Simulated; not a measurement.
# Si24H8O3 slab: relaxing the atoms and phonons, part 2 of 2

The task, for Si24H8O3 slab: 2 runs in a chain (relaxing the atoms and phonons).

DFT PBE, scalar-relativistic, plane waves, PAW.

### Step 3. Phonons

It takes the final geometry of step 2.

Input file input.yaml:

```yaml
crystal:
  lattice:
    - [7.680594, 0.0, 0.0]
    - [3.840297, 6.651589, 0.0]
    - [0.0, 0.0, 25.055076]
  atoms:
    - { symbol: Si, position: [0.0, 0.0, 0.359209] }
    - { symbol: Si, position: [0.5, 0.0, 0.359209] }
    - { symbol: Si, position: [0.0, 0.5, 0.359209] }
    - { symbol: Si, position: [0.5, 0.5, 0.359209] }
    - { symbol: Si, position: [0.166667, 0.166667, 0.390496] }
    - { symbol: Si, position: [0.666667, 0.166667, 0.390496] }
    - { symbol: Si, position: [0.166667, 0.666667, 0.390496] }
    - { symbol: Si, position: [0.666667, 0.666667, 0.390496] }
    - { symbol: Si, position: [0.175258942, 0.1575719911, 0.4842251421] }
    - { symbol: Si, position: [0.6671384313, 0.1752897718, 0.4842178209] }
    - { symbol: Si, position: [0.1575089255, 0.6671550615, 0.4842214263] }
    - { symbol: Si, position: [0.6666368359, 0.6666869279, 0.4862890621] }
    - { symbol: Si, position: [-0.1530587994, 0.3292088636, 0.517287418] }
    - { symbol: Si, position: [0.333328798, 0.333331385, 0.5148863801] }
    - { symbol: Si, position: [-0.1762151949, 0.8470104067, 0.5172946054] }
    - { symbol: Si, position: [0.3291578171, 0.8238123014, 0.5172778793] }
    - { symbol: Si, position: [-0.1332455938, 0.3566784344, 0.6115996404] }
    - { symbol: Si, position: [0.3332824866, 0.3333535936, 0.6082998433] }
    - { symbol: Si, position: [-0.2235882963, 0.866829593, 0.6116056841] }
    - { symbol: Si, position: [0.3566549162, 0.77647956, 0.6115845129] }
    - { symbol: Si, position: [-3.68e-07, -5.7567e-05, 0.6799796159] }
    - { symbol: Si, position: [0.4461943229, 0.0045542212, 0.6394468129] }
    - { symbol: Si, position: [0.0044612884, 0.5492017231, 0.6394561727] }
    - { symbol: Si, position: [0.5491395467, 0.4462913968, 0.6394683571] }
    - { symbol: H, position: [0.0001107629, -0.0001279849, 0.7389199622] }
    - { symbol: H, position: [0.4604915924, 0.0024753362, 0.6993641468] }
    - { symbol: H, position: [0.002430264, 0.5373490516, 0.699380069] }
    - { symbol: H, position: [0.5373364851, 0.4604738071, 0.6993908695] }
    - { symbol: H, position: [0.0, 0.0, 0.299341] }
    - { symbol: H, position: [0.5, 0.0, 0.299341] }
    - { symbol: H, position: [0.0, 0.5, 0.299341] }
    - { symbol: H, position: [0.5, 0.5, 0.299341] }
    - { symbol: O, position: [0.0320094965, 0.175932338, 0.6538815037] }
    - { symbol: O, position: [-0.2080457396, 0.0319745332, 0.6539108405] }
    - { symbol: O, position: [0.1759815035, -0.2080774261, 0.6538811809] }
scf:
  occupations: { method: fixed }
output: {}
hamiltonian:
  xc: pbe
kpoints:
  mp_grid: { grid: [3, 3, 1] }
efield:
  axis: 3
  dipole_correction: true
phonons:
  method: fd
  supercell: [1, 1, 1]
  amplitude: 0.015
  rigid_motions: translations
  displaced_sites: [16, 18, 19, 20, 24, 32, 33, 34]
```

The run is started by

```
dft run input.yaml --threads 8 --pin off --max-ram 15360MiB --backend cpu --events-out ev --progress --plain --runs-dir out
```

Output, cut to the lines that bear on the results:

```text
Warning: RAYON_NUM_THREADS=8 ignored (pool sized by the plan → 8); use --threads N
[...]
Pseudopotentials: kind: paw
Pseudopotential: Si, paw, valence charge 4, recommended cutoff 420 eV (normal), Si.paw
Pseudopotential: H, paw, valence charge 1, recommended cutoff 420 eV (normal), H.paw
Pseudopotential: O, paw, valence charge 6, recommended cutoff 420 eV (normal), O.paw
Functional definition: PBE
[...]
Crystal: 35 atoms, lattice volume = 1280.018 Å³
Basis set: ecut = 420 eV, 24965 PW (Γ), exchange–correlation on 108×108×360 points (8 copies of the dense FFT grid, shifted against one another)
Bands: 96, of which v1, the nominal top of the filled ones, is band 61 counted from 1 (60 counted from 0)
Symmetry: 1 space group operations
k-points: 5 of 9 (time reversal used)
[...]
  the frequencies, the zero-point energy and the sums are of the block with the acoustic sum rule laid on its rows. Row sums over every site: 2.1e-4 eV/Å² at the most
  transpose residual: 7.7e-3 eV/Å²
  largest component of a force at the reference: 6.6e-3 eV/Å on a named site, 1.9e-1 eV/Å on a site at rest
  frequencies among the named sites at Γ of the cell (cm⁻¹): 114.49 114.52 129.13 162.34 162.36 257.51 340.66 340.70 367.84 367.89 374.88 404.26 432.65 432.68 464.64 596.87 635.86 636.03 810.18 810.23 941.11 941.33 986.85 2251.71
  unstable modes among the named sites: 0
  frequencies as built, with no sum rule (cm⁻¹): 114.48 114.51 129.13 162.34 162.36 257.51 340.66 340.70 367.84 367.89 374.88 404.26 432.65 432.68 464.64 596.87 635.86 636.03 810.18 810.23 941.11 941.33 986.85 2251.73
  zero-point energy: 0.810654 eV/cell   skipped modes (ω ≤ 0): 0
  not written: the harmonic force-constant file, the file of eigenvectors (these modes' are written with the force constants), the density of states and the dispersion, which are of every site
```

Wall time 2.1 min (8 threads of AMD EPYC 9R45 (Zen 5), shared host); peak memory 3 GiB.

### Step 4. Summary of results

The summary covers parts 1 to 2.

```
step  energy (eV)  gap on the mesh (eV)  time
   2   -17089.462                  1.19  34 s
```

| quantity | value |
| --- | --- |
| local modes (step 3) | 597, 636, 636, 810, 810, 941, 941, 987, 2252 cm⁻¹ |

In words: The modes of step 3 move 8 of the 35 atoms alone, the rest held, so they are local, harmonic estimates and the soft ones are least sound.

These are semilocal Kohn-Sham gaps, which aren't the measured quantity. Such gaps usually fall short of the measured ones.
